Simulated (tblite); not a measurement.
# CuNH4S (SMILES [NH3+][Cu-][SH]) at GFN2-xTB

Aim: the harmonic vibrations of CuNH4S. 

The results are computed with tblite 0.8.0.

26 further runs of the same task are left out: 26 set aside as unsound or not needed.

## 1. The system as given

CuNH4S has 7 atoms, charge 0, and is taken as a singlet. As SMILES, `[NH3+][Cu-][SH]`. The shape was relaxed beforehand at GFN2-xTB. This is one conformer, not always the lowest.

Bond lengths: N1–Cu2 1.922 Å, Cu2–S3 2.155 Å, N1–H4 1.017 Å, N1–H5 1.017 Å, N1–H6 1.017 Å, S3–H7 1.322 Å. Angles: N1–Cu2–S3 176.4°, Cu2–N1–H4 109.5°, Cu2–N1–H5 110.2°, Cu2–N1–H6 108.8°, Cu2–S3–H7 96.5°, H4–N1–H5 109.5°, H4–N1–H6 109.4°, H5–N1–H6 109.5°.

## 2. Vibrational wavenumbers at GFN2-xTB

Input file start.xyz:

```xyz
7

N     -1.052786     0.581011    -0.577293
Cu     0.368250    -0.222549     0.437904
S      1.890806    -1.095973     1.687431
H     -1.778020    -0.110372    -0.751265
H     -0.696592     0.930634    -1.463228
H     -1.442671     1.352025    -0.040874
H      2.711013    -1.434766     0.707325
```

Input file job.py:

```python
import json
import numpy as np
from tblite.interface import Calculator
from tblite.interface import symbols_to_numbers
from ase.data import atomic_masses

symbols = list(map(str, np.loadtxt("start.xyz", skiprows=2, usecols=0, dtype=str, ndmin=1)))
numbers = np.array(symbols_to_numbers(symbols))
positions = np.loadtxt("start.xyz", skiprows=2, usecols=(1, 2, 3), ndmin=2) / 0.5291772

calculator = Calculator("GFN2-xTB", numbers, positions, charge=0, uhf=0)
calculator.set("verbosity", 0)
calculator.set("accuracy", 0.01)
sp = calculator.singlepoint()
h = 0.005  # bohr
n = positions.size
H, D = np.zeros((n, n)), np.zeros((n, 3))
for a in range(n):
    g, d = [], []
    for sign in (1, -1):
        x = positions.ravel().copy()
        x[a] += sign * h
        calculator.update(x.reshape(-1, 3))
        y = calculator.singlepoint()
        g.append(y.get('gradient').ravel())
        d.append(y.get('dipole'))
    H[a], D[a] = (g[0] - g[1]) / (2 * h), (d[0] - d[1]) / (2 * h)
mass = np.repeat(atomic_masses[numbers], 3)
H = (H + H.T) / 2 / np.sqrt(np.outer(mass, mass))
# project out translations and rotations
com = positions - atomic_masses[numbers] @ positions / atomic_masses[numbers].sum()
T = [np.tile(v, len(numbers)) for v in np.eye(3)] + [np.cross(com, v).ravel() for v in np.eye(3)]
U, sv, _ = np.linalg.svd((np.array(T) * np.sqrt(mass)).T)
Q = U[:, (sv > 1e-3 * sv.max()).sum():]
w, V = np.linalg.eigh(Q.T @ H @ Q)
freq = np.sign(w) * np.sqrt(np.abs(w)) * 5140.487
inten = (((Q @ V).T / np.sqrt(mass)) @ D) ** 2
inten = inten.sum(axis=1) * 974.88
print(f"E = {sp.get('energy'):.8f} Eh, max gradient {np.abs(sp.get('gradient')).max():.2e} Eh/bohr")
print("mode   frequency/cm^-1   IR/(km/mol)")
for i, (v, s) in enumerate(zip(freq, inten), 1):
    print(f"{i:4d} {v:14.2f} {s:14.3f}")
zpe = freq[freq > 0].sum() / 2 / 219474.63
print(f"imaginary modes: {(freq < -10).sum()}, zero-point energy {zpe:.6f} Eh = {zpe * 27.211386:.4f} eV")
out = {k: np.asarray(sp.get(k)).tolist() for k in ("energy", "gradient", "charges", "dipole", "orbital-energies", "orbital-occupations")}
out.update(symbols=symbols, positions=(positions * 0.529177210903).tolist(), frequencies=freq.tolist(), intensities=inten.tolist(), zpe=zpe)
json.dump(out, open("results.json", "w"))
```

Run with:

```sh
python job.py
```

Standard output:

```text
E = -12.10858539 Eh, max gradient 2.88e-05 Eh/bohr
mode   frequency/cm^-1   IR/(km/mol)
   1           9.37         21.387
   2          90.22          1.710
   3          94.45          4.195
   4         229.20         18.472
   5         423.68         11.936
   6         490.40         56.916
   7         499.98         67.534
   8         596.80         28.066
   9        1166.90        382.078
  10        1497.74         43.037
  11        1499.76         43.180
  12        2483.16        127.662
  13        3378.48          0.024
  14        3398.00         23.294
  15        3399.67         22.678
imaginary modes: 0, zero-point energy 0.043873 Eh = 1.1938 eV
```

It took 0.69 s on 1 thread of Intel Xeon at 2.70GHz, shared host.

## 3. What came out

Level: GFN2-xTB.

| quantity | value |
| --- | --- |
| total energy | -12.10859 Eh |
| dipole moment | 10.50 D |
| HOMO energy | -8.47 eV |
| LUMO energy | -2.81 eV |
| HOMO–LUMO gap | 5.66 eV |
| largest force on an atom | 0.002 eV/Å |
| lowest harmonic wavenumber | 9 cm⁻¹ |
| highest harmonic wavenumber | 3400 cm⁻¹ |
| zero-point energy | 115.2 kJ/mol |

All 15 modes are real, though the softest (9 cm⁻¹) is within numerical noise.
